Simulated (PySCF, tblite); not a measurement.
**C4H8BGa: geometry, infrared bands and NMR shifts**

Wanted: the infrared bands and NMR shifts of C4H8BGa (`B[C]([GaH2])=C1CC1`), by calculation.

Computed with tblite 0.8.0 and PySCF 2.14.0, with density-fitted response routines of our own, on a single molecule in the gas phase. Atoms count from 0, in the outputs and in this text.

**1. Starting geometry**

14 atoms, charge 0, multiplicity 1; geometry from: force field or distance geometry start.

Bonds of the start (Å): B0–C1 1.58, C1–Ga2 1.98, C1–C3 1.33, C3–C4 1.49, C4–C5 1.51, C5–C3 1.50, B0–H6 1.19, B0–H7 1.19, Ga2–H8 1.67, Ga2–H9 1.57, C4–H10 1.11, C4–H11 1.10, C5–H12 1.11, C5–H13 1.12.

**2. Relaxing the molecule with GFN2-xTB**

What the job is given:

```
{"job": {"kind": "relax", "xc": "GFN2-xTB", "basis": "xTB"}, "charge": 0, "multiplicity": 1}
B      1.142000     1.796300     0.446500
C      0.743500     0.310900     0.093500
Ga     1.984600    -1.218500    -0.125800
C     -0.546400     0.031200    -0.059700
C     -1.999600     0.355300    -0.079300
C     -1.533000    -1.054300    -0.353600
H      1.558800     2.465000    -0.451600
H      1.450000     2.023200     1.570100
H      3.334300    -0.581600    -0.866300
H      2.187100    -2.349700     0.946600
H     -2.340400     0.927300    -0.971500
H     -2.546300     0.477400     0.861800
H     -1.741200    -1.842300     0.393000
H     -1.694100    -1.340800    -1.425900
```

Launch:

```bash
$ OMP_NUM_THREADS=1 python probes_run.py task.json out
```

This one command runs all jobs of the session in turn.

The log of the run:

```text
step      E/eV     max force
  0    -406.32242    2.025
  1    -406.51103    1.491
  2    -406.69031    0.877
  3    -406.72580    1.112
  4    -406.78016    0.626
  5    -406.83414    0.452
  6    -406.85164    0.447
  7    -406.87573    0.418
  8    -406.89359    0.355
  9    -406.90637    0.322
 10    -406.91440    0.311
 11    -406.91937    0.228
 12    -406.92239    0.136
 13    -406.92485    0.113
 14    -406.92699    0.151
 15    -406.92927    0.161
 16    -406.93165    0.136
 17    -406.93370    0.098
 18    -406.93526    0.100
 19    -406.93673    0.115
 20    -406.93858    0.146
 21    -406.94100    0.151
 22    -406.94379    0.139
 23    -406.94638    0.121
 24    -406.94869    0.124
 25    -406.95110    0.139
 26    -406.95387    0.125
 27    -406.95692    0.166
 28    -406.95977    0.165
 29    -406.96230    0.136
 30    -406.96503    0.146
 31    -406.96835    0.179
 32    -406.97165    0.145
 33    -406.97418    0.125
 34    -406.97590    0.111
 35    -406.97710    0.087
 36    -406.97816    0.070
 37    -406.97908    0.067
 38    -406.97982    0.087
 39    -406.98052    0.094
 40    -406.98131    0.082
 41    -406.98222    0.084
 42    -406.98314    0.088
 43    -406.98394    0.079
 44    -406.98454    0.066
 45    -406.98502    0.056
 46    -406.98545    0.054
 47    -406.98585    0.064
 48    -406.98623    0.073
 49    -406.98665    0.056
 50    -406.98722    0.071
 51    -406.98796    0.066
 52    -406.98874    0.085
 53    -406.98939    0.083
 54    -406.98993    0.052
 55    -406.99051    0.064
 56    -406.99129    0.075
 57    -406.99235    0.105
 58    -406.99369    0.118
 59    -406.99542    0.110
 60    -406.99780    0.152
 61    -407.00080    0.149
 62    -407.00379    0.117
 63    -407.00434    0.130
 64    -407.00656    0.166
 65    -407.00824    0.091
 66    -407.00953    0.047
 67    -407.01059    0.049
 68    -407.01102    0.049
 69    -407.01137    0.052
 70    -407.01172    0.046
 71    -407.01224    0.050
 72    -407.01282    0.059
 73    -407.01330    0.052
 74    -407.01357    0.032
 75    -407.01373    0.037
 76    -407.01391    0.038
 77    -407.01428    0.057
 78    -407.01491    0.077
 79    -407.01578    0.077
 80    -407.01662    0.054
 81    -407.01715    0.057
 82    -407.01745    0.048
 83    -407.01768    0.038
 84    -407.01789    0.019
 85    -407.01795    0.017
 86    -407.01800    0.018
 87    -407.01806    0.021
 88    -407.01814    0.021
 89    -407.01822    0.020
 90    -407.01833    0.023
 91    -407.01846    0.023
 92    -407.01859    0.019
 93    -407.01867    0.011
 94    -407.01870    0.009
```

Along the way: (not every step is listed)

```
step  energy from step 0 (eV)  largest force (eV/Å)
   0                   0.0000                2.0250
   1                  -0.1886                1.4914
   2                  -0.3679                0.8774
   3                  -0.4034                1.1117
   4                  -0.4577                0.6264
   5                  -0.5117                0.4516
   6                  -0.5292                0.4473
   7                  -0.5533                0.4180
   8                  -0.5712                0.3554
  16                  -0.6092                0.1363
  24                  -0.6263                0.1236
  32                  -0.6492                0.1447
  40                  -0.6589                0.0815
  48                  -0.6638                0.0726
  56                  -0.6689                0.0748
  64                  -0.6841                0.1655
  72                  -0.6904                0.0587
  80                  -0.6942                0.0539
  88                  -0.6957                0.0209
  89                  -0.6958                0.0200
  90                  -0.6959                0.0230
  91                  -0.6960                0.0233
  92                  -0.6962                0.0190
  93                  -0.6962                0.0114
  94                  -0.6963                0.0095
```

Close pairs (by a distance rule), those that changed most:

```
  bond  before (Å)  after (Å)  change (Å)
C1–Ga2       1.982      2.052      +0.070
Ga2–H8       1.666      1.598      -0.068
 B0–C1       1.578      1.513      -0.065
C5–H13       1.122      1.083      -0.038
C4–H10       1.113      1.081      -0.032
C5–H12       1.105      1.082      -0.023
 C3–C4       1.489      1.466      -0.023
 B0–H6       1.195      1.175      -0.020
```

The end geometry stands in the next job.

**3. Harmonic vibrations with GFN2-xTB**

What the job is given:

```
{"job": {"kind": "ir", "xc": "GFN2-xTB", "basis": "xTB"}, "charge": 0, "multiplicity": 1}
B      1.322429     1.882640     0.418256
C      0.599469     0.585636     0.130200
Ga     1.979261    -0.912589    -0.118722
C     -0.600311     0.066173     0.003422
C     -2.052777     0.248929    -0.075618
C     -1.436009    -1.132065    -0.222962
H      1.883667     2.433948    -0.454002
H      1.429668     2.259215     1.524315
H      3.567918    -0.816641    -0.267220
H      1.391035    -2.387048    -0.216153
H     -2.466035     0.721594    -0.956046
H     -2.593802     0.476372     0.832624
H     -1.576633    -1.838341     0.584940
H     -1.448558    -1.588297    -1.205199
```

The log of the run:

```text
mode    cm-1     km/mol
  1      56.9      0.62
  2      87.2      0.72
  3     110.3      1.01
  4     129.3      0.36
  5     176.7      0.71
  6     248.8      4.43
  7     304.7      6.35
  8     308.5      5.39
  9     362.0     46.65
 10     404.9    176.53
 11     530.3     31.32
 12     684.3    442.91
 13     717.3     22.02
 14     781.1      0.63
 15     796.7     67.81
 16     807.8     96.74
 17     859.6      2.14
 18     974.4     25.96
 19    1001.1     28.11
 20    1015.0      0.11
 21    1044.3      0.50
 22    1053.1      2.03
 23    1125.8      0.05
 24    1158.6     45.74
 25    1249.8     50.74
 26    1417.2      0.58
 27    1442.1      4.69
 28    1472.9    460.11
 29    1546.5    731.17
 30    1835.7     30.84
 31    2577.9    136.23
 32    2610.2    121.30
 33    3041.5     14.11
 34    3052.3      8.37
 35    3063.7     28.04
 36    3072.9     37.00
```

Which atoms move in the most intense modes:

```csv
cm⁻¹,km/mol,atoms
405,176.5,"H9 43 %, H8 41 %"
684,442.9,"H9 52 %, H8 44 %"
797,67.8,"H7 28 %, H6 28 %, B0 19 %"
808,96.7,"H7 28 %, H6 23 %, B0 20 %, C1 11 %"
1473,460.1,"H8 67 %, H9 31 %"
1546,731.2,"H9 67 %, H8 31 %"
2578,136.2,"H6 68 %, H7 27 %"
2610,121.3,"H7 65 %, H6 24 %, B0 11 %"
```

**4. Nuclear shieldings: PBE0/pcSseg-1**

Settings changed since step 3:

```diff
@@ -1,2 +1,2 @@
-{"job": {"kind": "ir", "xc": "GFN2-xTB", "basis": "xTB"}, "charge": 0, "multiplicity": 1}
+{"job": {"kind": "nmr", "xc": "PBE0", "basis": "pcSseg-1"}, "charge": 0, "multiplicity": 1}
 B      1.322429     1.882640     0.418256
```

Method: GIAO PBE0/pcSseg-1 NMR shielding, non-relativistic, gas phase.

The log of the run:

```text
coarse grid: 53096 points
cycle   1  E = -2106.0183947150  dE =  1.077e-01  |g| = 1.003e+00  |ddm| = 3.521e+00
cycle   2  E = -2105.9465318859  dE =  7.186e-02  |g| = 1.203e+00  |ddm| = 1.307e+00
cycle   3  E = -2106.1166108073  dE = -1.701e-01  |g| = 1.022e-01  |ddm| = 8.829e-01
cycle   4  E = -2106.1181619785  dE = -1.551e-03  |g| = 5.677e-02  |ddm| = 1.740e-01
cycle   5  E = -2106.1189789544  dE = -8.170e-04  |g| = 5.481e-03  |ddm| = 7.544e-02
cycle   6  E = -2106.1189850446  dE = -6.090e-06  |g| = 1.821e-03  |ddm| = 1.149e-02
final grid: 112312 points
cycle   7  E = -2106.1190092016  dE =  3.890e-07  |g| = 2.231e-03  |ddm| = 5.445e-03
cycle   8  E = -2106.1190081898  dE =  1.012e-06  |g| = 3.001e-03  |ddm| = 5.860e-03
cycle   9  E = -2106.1190104279  dE = -2.238e-06  |g| = 3.888e-04  |ddm| = 3.212e-03
cycle  10  E = -2106.1190104671  dE = -3.916e-08  |g| = 3.417e-05  |ddm| = 3.895e-04
cycle  11  E = -2106.1190104673  dE = -2.774e-10  |g| = 7.963e-06  |ddm| = 3.653e-05
converged SCF energy = -2106.1190104673

GIAO shielding tensors (ppm)
atom      isotropic    diamagn.    paramagn.     s11        s22        s33       span
  0 B       34.513     193.511    -158.998    -28.221     -0.881    132.642    160.863
  1 C       16.253     262.779    -246.526    -32.507    -22.683    103.950    136.458
  2 Ga    1225.466    2637.205   -1411.739   1046.072   1186.712   1443.613    397.540
  3 C       44.927     255.292    -210.365    -32.276    -18.719    185.777    218.053
  4 C      175.104     255.140     -80.036    152.563    168.318    204.430     51.867
  5 C      177.463     254.341     -76.879    150.428    167.995    213.965     63.537
  6 H       24.291      29.850      -5.559     18.244     26.208     28.420     10.176
  7 H       24.270      29.862      -5.592     18.289     26.817     27.704      9.414
  8 H       24.702      26.967      -2.265     19.881     20.455     33.771     13.891
  9 H       24.875      28.242      -3.368     20.314     21.884     32.425     12.111
 10 H       30.223      30.438      -0.215     25.536     26.879     38.256     12.720
 11 H       30.200      30.389      -0.190     25.506     26.737     38.356     12.851
 12 H       30.282      31.033      -0.751     26.099     26.718     38.030     11.931
 13 H       30.322      31.062      -0.740     26.195     26.741     38.030     11.834
```

Wall time 39 s (1 thread of Arm Neoverse N1, shared host); peak memory 0.83 GiB.

The references, computed at this level on geometries of the same kind, shield at (ppm): ¹H TMS 31.72, ¹³C TMS 186.9, ¹¹B BF3·OEt2 100.1. Their shielding less the atom's gives the shift. The references are single molecules in the gas phase. Atoms listed in one row are averaged.

```csv
atoms,environment,σ (ppm),δ (ppm)
C1,fully substituted alkene carbon,16.3,170.7
C3,fully substituted alkene carbon,44.9,142.0
C4,three-membered-ring carbon,175.1,11.8
C5,three-membered-ring carbon,177.5,9.5
"H6, H7",hydrogen on a boron bonded to C,24.28,7.44
"H8, H9",hydrogen on a Ga bonded to C,24.79,6.93
"H10, H11",hydrogen on a three-membered-ring carbon,30.21,1.51
"H12, H13",hydrogen on a three-membered-ring carbon,30.30,1.41
B0,"boron bonded to C, 2 H",34.5,65.6
Ga2,"Ga bonded to C, 2 H",1225,–
```

Charges from the same density, by scheme (e):

```csv
atoms,Mulliken,IAO,Hirshfeld,ESP fit
B0,0.24,-0.01,0.10,0.34
C1,-0.66,-0.36,-0.18,-0.59
Ga2,0.54,0.54,0.43,0.76
C3,-0.09,0.03,0.00,0.33
C4,-0.18,-0.30,-0.09,-0.31
C5,-0.21,-0.31,-0.09,-0.35
```

Mayer bond orders: B0–C1 1.11, C1–Ga2 0.73, C1–C3 1.79, C3–C4 0.98, C4–C5 0.98, C5–C3 0.97.

Ring of atoms C3, C4, C5: NICS(0) -27.9, NICS(1) -6.8, NICS(1)zz -17.3 ppm (means of both faces).

In rings of three or four atoms NICS is ruled by the nearby σ bonds, so it says little on aromaticity.

**5. Outcome**

| quantity | value |
| --- | --- |
| strongest single infrared mode (GFN2-xTB) | 1546 cm⁻¹, 731 km/mol |
| zero-point energy (GFN2-xTB) | 58.8 kcal/mol |
| ¹³C shifts against TMS (PBE0/pcSseg-1) | 170.7, 142.0, 11.8, 9.5 ppm |
| ¹H shifts against TMS (PBE0/pcSseg-1, means over atoms taken as alike) | 7.44, 6.93, 1.51, 1.41 ppm |
| ¹¹B shifts against BF3·OEt2 (PBE0/pcSseg-1) | 65.6 ppm |
| shieldings of Ga (PBE0/pcSseg-1) | Ga2 1225.5 ppm |

What this shows: The optimisation took 94 steps and gained 0.696 eV; among the close pairs (by a distance rule), C1–Ga2 changed most, from 1.982 to 2.052 Å. No mode is imaginary among the 36: a minimum at this level. The strongest single mode, at 1546 cm⁻¹, moves mainly H9. Unscaled tight-binding wavenumbers are off by several per cent, some by more. Its intensities can rank the bands wrongly. At PBE0/pcSseg-1: The largest span, 398 ppm, is at Ga2, where the paramagnetic term is -1412 ppm. Spin-orbit coupling is left out, which matters for shieldings and couplings at and beside the heavy atoms.
